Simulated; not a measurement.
**A Se vacancy in antifluorite Li2Se, 95 atoms, charge 0**

How high is the barrier for this jump? The start is relaxed, a band joins it to the far end, and PBEsol and HSE06 are the levels used.

All numbers are computed with an electronic-structure code (PAW, plane waves).

### Step 1. The starting cell

95 atoms (64 Li, 31 Se); a = 11.895 Å, b = 11.895 Å, c = 11.895 Å, α = 90.00°, β = 90.00°, γ = 90.00°. All atoms were shaken off their sites by about 0.02 Å along each axis. Defect site 1: (0.500, 0.500, 0.500).

Plan of the steps: (2) PBEsol relaxation at the single k point (¼, ¼, ¼), on 1 × NVIDIA GB200 with 8 threads of Arm Neoverse-V2; (3) HSE06 single point at the single k point (¼, ¼, ¼), on 1 × NVIDIA GB200 with 8 threads of Arm Neoverse-V2; (4) PBEsol band at the single k point (¼, ¼, ¼), on 1 × NVIDIA GB200 with 8 threads of Arm Neoverse-V2; (5) HSE06 single point at the single k point (¼, ¼, ¼), on 1 × NVIDIA GB200 with 8 threads of Arm Neoverse-V2.

### Step 2. PBEsol relaxation in the fixed cell

Contents of in.yaml:

```yaml
crystal:
  lattice:
    - [11.894604, 0.000000, 0.000000]
    - [0.000000, 11.894604, 0.000000]
    - [0.000000, 0.000000, 11.894604]
  atoms:
    - { symbol: Li, position: [0.374258, 0.124862, 0.126135] }
    - { symbol: Li, position: [0.375084, 0.123588, 0.622240] }
    - { symbol: Li, position: [0.374333, 0.625993, 0.126556] }
    - { symbol: Li, position: [0.375015, 0.625194, 0.624007] }
    - { symbol: Li, position: [0.877496, 0.123563, 0.127358] }
    - { symbol: Li, position: [0.875122, 0.125040, 0.624132] }
    - { symbol: Li, position: [0.872857, 0.622667, 0.125071] }
    - { symbol: Li, position: [0.873808, 0.623408, 0.624517] }
    - { symbol: Li, position: [0.127449, 0.374387, 0.127047] }
    - { symbol: Li, position: [0.126388, 0.374774, 0.622804] }
    - { symbol: Li, position: [0.130673, 0.877867, 0.123077] }
    - { symbol: Li, position: [0.126353, 0.877025, 0.626674] }
    - { symbol: Li, position: [0.627057, 0.375549, 0.127615] }
    - { symbol: Li, position: [0.626794, 0.376360, 0.625470] }
    - { symbol: Li, position: [0.623905, 0.874346, 0.122226] }
    - { symbol: Li, position: [0.627926, 0.874818, 0.624736] }
    - { symbol: Li, position: [0.128448, 0.123171, 0.370807] }
    - { symbol: Li, position: [0.125778, 0.125112, 0.871691] }
    - { symbol: Li, position: [0.124166, 0.625968, 0.373070] }
    - { symbol: Li, position: [0.121872, 0.623131, 0.873464] }
    - { symbol: Li, position: [0.626739, 0.126504, 0.374436] }
    - { symbol: Li, position: [0.621795, 0.124552, 0.873999] }
    - { symbol: Li, position: [0.625388, 0.625520, 0.373894] }
    - { symbol: Li, position: [0.625094, 0.626480, 0.874684] }
    - { symbol: Li, position: [0.122262, 0.124575, 0.123791] }
    - { symbol: Li, position: [0.120909, 0.128720, 0.625540] }
    - { symbol: Li, position: [0.128214, 0.626896, 0.123023] }
    - { symbol: Li, position: [0.124844, 0.624585, 0.627058] }
    - { symbol: Li, position: [0.624986, 0.125533, 0.125815] }
    - { symbol: Li, position: [0.628191, 0.123968, 0.622546] }
    - { symbol: Li, position: [0.623784, 0.626132, 0.124157] }
    - { symbol: Li, position: [0.620932, 0.622781, 0.624644] }
    - { symbol: Li, position: [0.377269, 0.376060, 0.375603] }
    - { symbol: Li, position: [0.375530, 0.374932, 0.877336] }
    - { symbol: Li, position: [0.374273, 0.873127, 0.373952] }
    - { symbol: Li, position: [0.376049, 0.872545, 0.874944] }
    - { symbol: Li, position: [0.877767, 0.375657, 0.377199] }
    - { symbol: Li, position: [0.875684, 0.375981, 0.875778] }
    - { symbol: Li, position: [0.871568, 0.874700, 0.377149] }
    - { symbol: Li, position: [0.878589, 0.875330, 0.873277] }
    - { symbol: Li, position: [0.376977, 0.374381, 0.125973] }
    - { symbol: Li, position: [0.373870, 0.376670, 0.625225] }
    - { symbol: Li, position: [0.372150, 0.877072, 0.127038] }
    - { symbol: Li, position: [0.374728, 0.878158, 0.626077] }
    - { symbol: Li, position: [0.876162, 0.372144, 0.123631] }
    - { symbol: Li, position: [0.873295, 0.375139, 0.627447] }
    - { symbol: Li, position: [0.874135, 0.874381, 0.122035] }
    - { symbol: Li, position: [0.874147, 0.876854, 0.623506] }
    - { symbol: Li, position: [0.376535, 0.124734, 0.375992] }
    - { symbol: Li, position: [0.373177, 0.127200, 0.874983] }
    - { symbol: Li, position: [0.372750, 0.626993, 0.374205] }
    - { symbol: Li, position: [0.374883, 0.622957, 0.874637] }
    - { symbol: Li, position: [0.874671, 0.125459, 0.375136] }
    - { symbol: Li, position: [0.874597, 0.123924, 0.873099] }
    - { symbol: Li, position: [0.872789, 0.625690, 0.377491] }
    - { symbol: Li, position: [0.874283, 0.624961, 0.871304] }
    - { symbol: Li, position: [0.124738, 0.377108, 0.375853] }
    - { symbol: Li, position: [0.122355, 0.377214, 0.875642] }
    - { symbol: Li, position: [0.125756, 0.873767, 0.375650] }
    - { symbol: Li, position: [0.125016, 0.874349, 0.877081] }
    - { symbol: Li, position: [0.625486, 0.375136, 0.373194] }
    - { symbol: Li, position: [0.624048, 0.372677, 0.869747] }
    - { symbol: Li, position: [0.627779, 0.874984, 0.373154] }
    - { symbol: Li, position: [0.622797, 0.876721, 0.870639] }
    - { symbol: Se, position: [0.998826, 0.999194, 0.001054] }
    - { symbol: Se, position: [0.999409, 0.001712, 0.502937] }
    - { symbol: Se, position: [0.000901, 0.497211, 0.998360] }
    - { symbol: Se, position: [0.000021, 0.498314, 0.500646] }
    - { symbol: Se, position: [0.499005, 0.999643, 0.997906] }
    - { symbol: Se, position: [0.498316, 0.001153, 0.500990] }
    - { symbol: Se, position: [0.497493, 0.498758, 0.999602] }
    - { symbol: Se, position: [0.249110, 0.251899, 0.999201] }
    - { symbol: Se, position: [0.250344, 0.249091, 0.500163] }
    - { symbol: Se, position: [0.249128, 0.748001, 0.998076] }
    - { symbol: Se, position: [0.248233, 0.749098, 0.499531] }
    - { symbol: Se, position: [0.750688, 0.251787, 0.002036] }
    - { symbol: Se, position: [0.751078, 0.251376, 0.499098] }
    - { symbol: Se, position: [0.750792, 0.751956, 0.002396] }
    - { symbol: Se, position: [0.748593, 0.750617, 0.499283] }
    - { symbol: Se, position: [0.249289, 0.001737, 0.249441] }
    - { symbol: Se, position: [0.246227, 0.994295, 0.750293] }
    - { symbol: Se, position: [0.250115, 0.500970, 0.251639] }
    - { symbol: Se, position: [0.249838, 0.501516, 0.753089] }
    - { symbol: Se, position: [0.753868, 0.003634, 0.249469] }
    - { symbol: Se, position: [0.746705, 0.999390, 0.749625] }
    - { symbol: Se, position: [0.749901, 0.498096, 0.250779] }
    - { symbol: Se, position: [0.749886, 0.499885, 0.752709] }
    - { symbol: Se, position: [0.000368, 0.247367, 0.249002] }
    - { symbol: Se, position: [0.999496, 0.254171, 0.746709] }
    - { symbol: Se, position: [0.001164, 0.752312, 0.249922] }
    - { symbol: Se, position: [0.000843, 0.746536, 0.749396] }
    - { symbol: Se, position: [0.499704, 0.249277, 0.249428] }
    - { symbol: Se, position: [0.502770, 0.249103, 0.750879] }
    - { symbol: Se, position: [0.502704, 0.748808, 0.250720] }
    - { symbol: Se, position: [0.501743, 0.747496, 0.747075] }
  symmetry: { detect: false }
kpoints:
  mp_grid: { grid: [1, 1, 1], shift: [0.25, 0.25, 0.25] }
hamiltonian:
  xc: pbesol
scf:
  occupations: { method: fermi_dirac, width: 0.01 }
relax:
  f_tol: 0.03
  max_steps: 80
  escape_saddle: false
  adjacent_minimum: "off"
output:
  forces: true
  eigenvalues: true
  populations: true
```

Started as:

```bash
dft run in.yaml --threads 8 --pin off --max-ram 118750MiB --runs-dir r --events-out ev --progress --plain --backend cuda --devices 0, --max-vram 170GiB
```

From the report of the run (the log itself wasn't saved):

| item | value |
| --- | --- |
| plane waves | 32987 |
| k points | 1 |
| bands | 439 |
| electrons | 688 |
| SCF iterations of the last step | 7 |
| free energy (eV) | -181258.5775 |
| E at zero smearing (eV) | -181258.5775 |
| Fermi energy (eV) | 5.883 |
| largest force (eV/Å) | 0.008 on atom 93 |

It took 4 s on 1 × NVIDIA GB200 with 8 threads of Arm Neoverse-V2, shared host; peak host memory 2 GiB.

The walk:

| accepted step | energy change (eV) | largest force component (eV/Å) | SCF cycles |
| --- | --- | --- | --- |
| 1 | 0.000 | 0.372 | 6 |
| 2 | -0.174 | 0.117 | 6 |
| 3 | -0.244 | 0.008 | 7 |

Largest shifts, less the median shift:

| atom | shift (Å) | dx | dy | dz |
| --- | --- | --- | --- | --- |
| Li11 | 0.085 | -0.074 | -0.035 | 0.023 |
| Se81 | 0.083 | 0.044 | 0.070 | -0.007 |
| Li17 | 0.069 | -0.043 | 0.024 | 0.049 |
| Se84 | 0.069 | -0.053 | -0.044 | 0.006 |
| Li62 | 0.066 | 0.006 | 0.033 | 0.057 |
| Li26 | 0.064 | 0.050 | -0.040 | -0.011 |
| Se89 | 0.060 | 0.002 | -0.049 | 0.035 |
| Li64 | 0.058 | 0.023 | -0.020 | 0.049 |

The shell about the vacant site (Å):

| atom | before (Å) | after (Å) | own shift (Å) |
| --- | --- | --- | --- |
| Li33 | 2.548 | 2.547 | 0.014 |
| Li14 | 2.582 | 2.548 | 0.044 |
| Li32 | 2.530 | 2.549 | 0.038 |
| Li42 | 2.573 | 2.552 | 0.031 |
| Li23 | 2.589 | 2.555 | 0.035 |
| Li51 | 2.610 | 2.555 | 0.056 |
| Li61 | 2.590 | 2.558 | 0.035 |
| Li4 | 2.570 | 2.558 | 0.014 |

Spacing of the frontier levels at the single k point (¼, ¼, ¼): 1.59 eV (5.090 to 6.682 eV).

### Step 3. Single point with HSE06

Contents of in.yaml:

```yaml
crystal:
  lattice:
    - [11.894604, 0.000000, 0.000000]
    - [0.000000, 11.894604, 0.000000]
    - [0.000000, 0.000000, 11.894604]
  atoms:
    - { symbol: Li, position: [0.375160, 0.125258, 0.125041] }
    - { symbol: Li, position: [0.375188, 0.125680, 0.624507] }
    - { symbol: Li, position: [0.374971, 0.624812, 0.125125] }
    - { symbol: Li, position: [0.375769, 0.624308, 0.623925] }
    - { symbol: Li, position: [0.874812, 0.124741, 0.124727] }
    - { symbol: Li, position: [0.874754, 0.124998, 0.624598] }
    - { symbol: Li, position: [0.874594, 0.624700, 0.124790] }
    - { symbol: Li, position: [0.874370, 0.624710, 0.624342] }
    - { symbol: Li, position: [0.125203, 0.375014, 0.124862] }
    - { symbol: Li, position: [0.125256, 0.375125, 0.624490] }
    - { symbol: Li, position: [0.124818, 0.874918, 0.124922] }
    - { symbol: Li, position: [0.125322, 0.874811, 0.624848] }
    - { symbol: Li, position: [0.624748, 0.375162, 0.124902] }
    - { symbol: Li, position: [0.623749, 0.376138, 0.623448] }
    - { symbol: Li, position: [0.624848, 0.874530, 0.124918] }
    - { symbol: Li, position: [0.624795, 0.874535, 0.624374] }
    - { symbol: Li, position: [0.125214, 0.125169, 0.374841] }
    - { symbol: Li, position: [0.124997, 0.124898, 0.874677] }
    - { symbol: Li, position: [0.125224, 0.624673, 0.374827] }
    - { symbol: Li, position: [0.125146, 0.625067, 0.874354] }
    - { symbol: Li, position: [0.624703, 0.125422, 0.374870] }
    - { symbol: Li, position: [0.624983, 0.125236, 0.874347] }
    - { symbol: Li, position: [0.623839, 0.623889, 0.375751] }
    - { symbol: Li, position: [0.624677, 0.624747, 0.874151] }
    - { symbol: Li, position: [0.125130, 0.125143, 0.124840] }
    - { symbol: Li, position: [0.125418, 0.125341, 0.624543] }
    - { symbol: Li, position: [0.125176, 0.624915, 0.125033] }
    - { symbol: Li, position: [0.125284, 0.625077, 0.624543] }
    - { symbol: Li, position: [0.624993, 0.125441, 0.125126] }
    - { symbol: Li, position: [0.624917, 0.125659, 0.624813] }
    - { symbol: Li, position: [0.624724, 0.624993, 0.125303] }
    - { symbol: Li, position: [0.623657, 0.624029, 0.623560] }
    - { symbol: Li, position: [0.376391, 0.376541, 0.376233] }
    - { symbol: Li, position: [0.374948, 0.375279, 0.874388] }
    - { symbol: Li, position: [0.375088, 0.874729, 0.375069] }
    - { symbol: Li, position: [0.375034, 0.874857, 0.874651] }
    - { symbol: Li, position: [0.874515, 0.374958, 0.374747] }
    - { symbol: Li, position: [0.874630, 0.375001, 0.874291] }
    - { symbol: Li, position: [0.874706, 0.874618, 0.374641] }
    - { symbol: Li, position: [0.874833, 0.874735, 0.874580] }
    - { symbol: Li, position: [0.375351, 0.375443, 0.125404] }
    - { symbol: Li, position: [0.376082, 0.376312, 0.623955] }
    - { symbol: Li, position: [0.374993, 0.875036, 0.125287] }
    - { symbol: Li, position: [0.375376, 0.874987, 0.624788] }
    - { symbol: Li, position: [0.874824, 0.374869, 0.125050] }
    - { symbol: Li, position: [0.874729, 0.375084, 0.624646] }
    - { symbol: Li, position: [0.874978, 0.874858, 0.124854] }
    - { symbol: Li, position: [0.874957, 0.874804, 0.624568] }
    - { symbol: Li, position: [0.375371, 0.125839, 0.375137] }
    - { symbol: Li, position: [0.375169, 0.125502, 0.874725] }
    - { symbol: Li, position: [0.375982, 0.624041, 0.375958] }
    - { symbol: Li, position: [0.375078, 0.625090, 0.874548] }
    - { symbol: Li, position: [0.874832, 0.125298, 0.374748] }
    - { symbol: Li, position: [0.875005, 0.125067, 0.874870] }
    - { symbol: Li, position: [0.874620, 0.624829, 0.374930] }
    - { symbol: Li, position: [0.874758, 0.624869, 0.874437] }
    - { symbol: Li, position: [0.125586, 0.375266, 0.375042] }
    - { symbol: Li, position: [0.125347, 0.375029, 0.874577] }
    - { symbol: Li, position: [0.125263, 0.874724, 0.374839] }
    - { symbol: Li, position: [0.125163, 0.875165, 0.874808] }
    - { symbol: Li, position: [0.624195, 0.376039, 0.375712] }
    - { symbol: Li, position: [0.624905, 0.375434, 0.874461] }
    - { symbol: Li, position: [0.624705, 0.874789, 0.375065] }
    - { symbol: Li, position: [0.625083, 0.875015, 0.874671] }
    - { symbol: Se, position: [0.999960, 0.999911, 0.999756] }
    - { symbol: Se, position: [0.000027, 0.999962, 0.499691] }
    - { symbol: Se, position: [0.999975, 0.499905, 0.999656] }
    - { symbol: Se, position: [0.999913, 0.499928, 0.499699] }
    - { symbol: Se, position: [0.500072, 0.000077, 0.999845] }
    - { symbol: Se, position: [0.500033, 0.000221, 0.499860] }
    - { symbol: Se, position: [0.499925, 0.500161, 0.999761] }
    - { symbol: Se, position: [0.250234, 0.250216, 0.999826] }
    - { symbol: Se, position: [0.250960, 0.251120, 0.499853] }
    - { symbol: Se, position: [0.250051, 0.749983, 0.999936] }
    - { symbol: Se, position: [0.250870, 0.749212, 0.499804] }
    - { symbol: Se, position: [0.749835, 0.250148, 0.999671] }
    - { symbol: Se, position: [0.749105, 0.250894, 0.499748] }
    - { symbol: Se, position: [0.749780, 0.749695, 0.999738] }
    - { symbol: Se, position: [0.749045, 0.749079, 0.499618] }
    - { symbol: Se, position: [0.250179, 0.000125, 0.250042] }
    - { symbol: Se, position: [0.250278, 0.000175, 0.749656] }
    - { symbol: Se, position: [0.250866, 0.500025, 0.250680] }
    - { symbol: Se, position: [0.250791, 0.500162, 0.748824] }
    - { symbol: Se, position: [0.749741, 0.999921, 0.249907] }
    - { symbol: Se, position: [0.749878, 0.999946, 0.749527] }
    - { symbol: Se, position: [0.749046, 0.499944, 0.250542] }
    - { symbol: Se, position: [0.749012, 0.500021, 0.748667] }
    - { symbol: Se, position: [0.000072, 0.250124, 0.249904] }
    - { symbol: Se, position: [0.000028, 0.250037, 0.749595] }
    - { symbol: Se, position: [0.999911, 0.749680, 0.249908] }
    - { symbol: Se, position: [0.999883, 0.749852, 0.749557] }
    - { symbol: Se, position: [0.500045, 0.251094, 0.250663] }
    - { symbol: Se, position: [0.500027, 0.251177, 0.748987] }
    - { symbol: Se, position: [0.499842, 0.749145, 0.250745] }
    - { symbol: Se, position: [0.500008, 0.749289, 0.748970] }
  symmetry: { detect: false }
kpoints:
  mp_grid: { grid: [1, 1, 1], shift: [0.25, 0.25, 0.25] }
hamiltonian:
  xc: hse06
scf:
  occupations: { method: fermi_dirac, width: 0.01 }
output:
  forces: true
  eigenvalues: true
  populations: true
  eigenstates: { kpoints: [[0.25, 0.25, 0.25]], e_range: [-6.0, 6.0], localisation: true }
```

Started as:

```bash
dft run in.yaml --threads 8 --pin off --max-ram 118750MiB --runs-dir r --events-out ev --progress --plain --backend cuda --devices 0, --max-vram 170GiB
```

From the report of the run (the log itself wasn't saved):

| item | value |
| --- | --- |
| plane waves | 32987 |
| k points | 1 |
| bands | 439 |
| electrons | 688 |
| SCF iterations | 18 |
| outer exchange loops | 2 |
| free energy (eV) | -182816.9965 |
| E at zero smearing (eV) | -182816.9965 |
| Fermi energy (eV) | 6.014 |
| largest force (eV/Å) | 0.022 on atom 4 |

Run time: 36 s. Hardware: 1 × NVIDIA GB200 with 8 threads of Arm Neoverse-V2, shared host; peak host memory 5.3 GiB.

At the single k point (¼, ¼, ¼) the filled levels end at 4.921 eV and the empty ones begin at 7.114 eV, a spacing of 2.19 eV.

Frontier states and how far they spread:

| level (eV) | spin | filling | atoms sharing it | main element | its share | largest atom |
| --- | --- | --- | --- | --- | --- | --- |
| 0.00 | both | 2.00 | 12.0 | Li | 0.88 | Li14 (0.10) |
| 2.19 | both | 0.00 | 89.0 | Li | 0.78 | – |
| 2.19 | both | 0.00 | 89.0 | Li | 0.78 | – |
| 2.24 | both | 0.00 | 80.3 | Li | 0.78 | – |
| 2.54 | both | 0.00 | 39.7 | Li | 0.80 | – |
| 2.75 | both | 0.00 | 24.9 | Li | 0.80 | Li61 (0.10) |
| 2.75 | both | 0.00 | 24.9 | Li | 0.80 | – |

Forces by HSE06 reach 0.02 eV/Å at most on these atoms (on Li4).

### Step 4. Elastic band between the two sites

Contents of in.yaml:

```yaml
crystal:
  lattice:
    - [11.894604, 0.000000, 0.000000]
    - [0.000000, 11.894604, 0.000000]
    - [0.000000, 0.000000, 11.894604]
  atoms:
    - { symbol: Li, position: [0.375160, 0.125258, 0.125041] }
    - { symbol: Li, position: [0.375188, 0.125680, 0.624507] }
    - { symbol: Li, position: [0.374971, 0.624812, 0.125125] }
    - { symbol: Li, position: [0.375769, 0.624308, 0.623925] }
    # ... 9 atom lines left out here ...
    - { symbol: Li, position: [0.623749, 0.376138, 0.623448] }
    # ... 8 atom lines left out here ...
    - { symbol: Li, position: [0.623839, 0.623889, 0.375751] }
    # ... 8 atom lines left out here ...
    - { symbol: Li, position: [0.623657, 0.624029, 0.623560] }
    - { symbol: Li, position: [0.376391, 0.376541, 0.376233] }
    # ... 8 atom lines left out here ...
    - { symbol: Li, position: [0.376082, 0.376312, 0.623955] }
    # ... 8 atom lines left out here ...
    - { symbol: Li, position: [0.375982, 0.624041, 0.375958] }
    # ... 9 atom lines left out here ...
    - { symbol: Li, position: [0.624195, 0.376039, 0.375712] }
    # ... 25 atom lines left out here ...
    - { symbol: Se, position: [0.749012, 0.500021, 0.748667] }
    # ... 7 atom lines left out here ...
    - { symbol: Se, position: [0.500008, 0.749289, 0.748970] }
  symmetry: { detect: false }
kpoints:
  mp_grid: { grid: [1, 1, 1], shift: [0.25, 0.25, 0.25] }
hamiltonian:
  xc: pbesol
scf:
  occupations: { method: fermi_dirac, width: 0.01 }
neb:
  images: 5
  f_tol: 0.06
  max_iterations: 90
  relax_end_points: true
  final_atoms:
    - { symbol: Li, position: [0.375160, 0.125258, 0.125041] }
    - { symbol: Li, position: [0.375188, 0.125680, 0.624507] }
    - { symbol: Li, position: [0.374971, 0.624812, 0.125125] }
    - { symbol: Li, position: [0.375769, 0.624308, 0.623925] }
    # ... 9 atom lines left out here ...
    - { symbol: Li, position: [0.623749, 0.376138, 0.623448] }
    # ... 8 atom lines left out here ...
    - { symbol: Li, position: [0.623839, 0.623889, 0.375751] }
    # ... 8 atom lines left out here ...
    - { symbol: Li, position: [0.623657, 0.624029, 0.623560] }
    - { symbol: Li, position: [0.376391, 0.376541, 0.376233] }
    # ... 8 atom lines left out here ...
    - { symbol: Li, position: [0.376082, 0.376312, 0.623955] }
    # ... 8 atom lines left out here ...
    - { symbol: Li, position: [0.375982, 0.624041, 0.375958] }
    # ... 9 atom lines left out here ...
    - { symbol: Li, position: [0.624195, 0.376039, 0.375712] }
    # ... 25 atom lines left out here ...
    - { symbol: Se, position: [0.500000, 0.500000, 0.500000] }
    # ... 7 atom lines left out here ...
    - { symbol: Se, position: [0.500008, 0.749289, 0.748970] }
```

Started as:

```bash
dft run in.yaml --threads 8 --pin off --max-ram 118750MiB --runs-dir r --events-out ev --progress --plain --backend cuda --devices 0, --max-vram 170GiB
```

From the report of the run (the log itself wasn't saved):

| item | value |
| --- | --- |
| plane waves | 32987 |
| k points | 1 |
| bands | 439 |
| electrons | 688 |
| SCF iterations of the last step | 7 |
| free energy (eV) | -181255.7353 |
| E at zero smearing (eV) | -181255.7353 |
| Fermi energy (eV) | 5.870 |
| largest force (eV/Å) | 0.011 on atom 14 |

It took 40 s on 1 × NVIDIA GB200 with 8 threads of Arm Neoverse-V2, shared host; peak host memory 3 GiB.

The converged band, image by image:

| image | path (Å) | energy (eV) | Se87: x | y | z (Å) |
| --- | --- | --- | --- | --- | --- |
| 0 | 0.00 | 0.000 | 8.909 | 5.948 | 8.905 |
| 1 | 1.10 | 0.496 | 8.686 | 5.950 | 8.683 |
| 2 | 2.20 | 1.923 | 8.117 | 5.945 | 8.115 |
| 3 | 3.28 | 2.842 | 7.434 | 5.948 | 7.431 |
| 4 | 4.37 | 1.924 | 6.751 | 5.951 | 6.748 |
| 5 | 5.47 | 0.496 | 6.182 | 5.945 | 6.180 |
| 6 | 6.57 | 0.000 | 5.957 | 5.947 | 5.954 |

At the highest image the nearest atoms to Se87 are Li14 at 2.31 Å, Li32 at 2.31 Å, Li4 at 2.75 Å, Li23 at 2.75 Å, Li62 at 2.75 Å.

The barrier read from these images is 2.84 eV, at the single k point (¼, ¼, ¼) in a cell of 95 atoms.

(Part 1 of 2 ends here.)
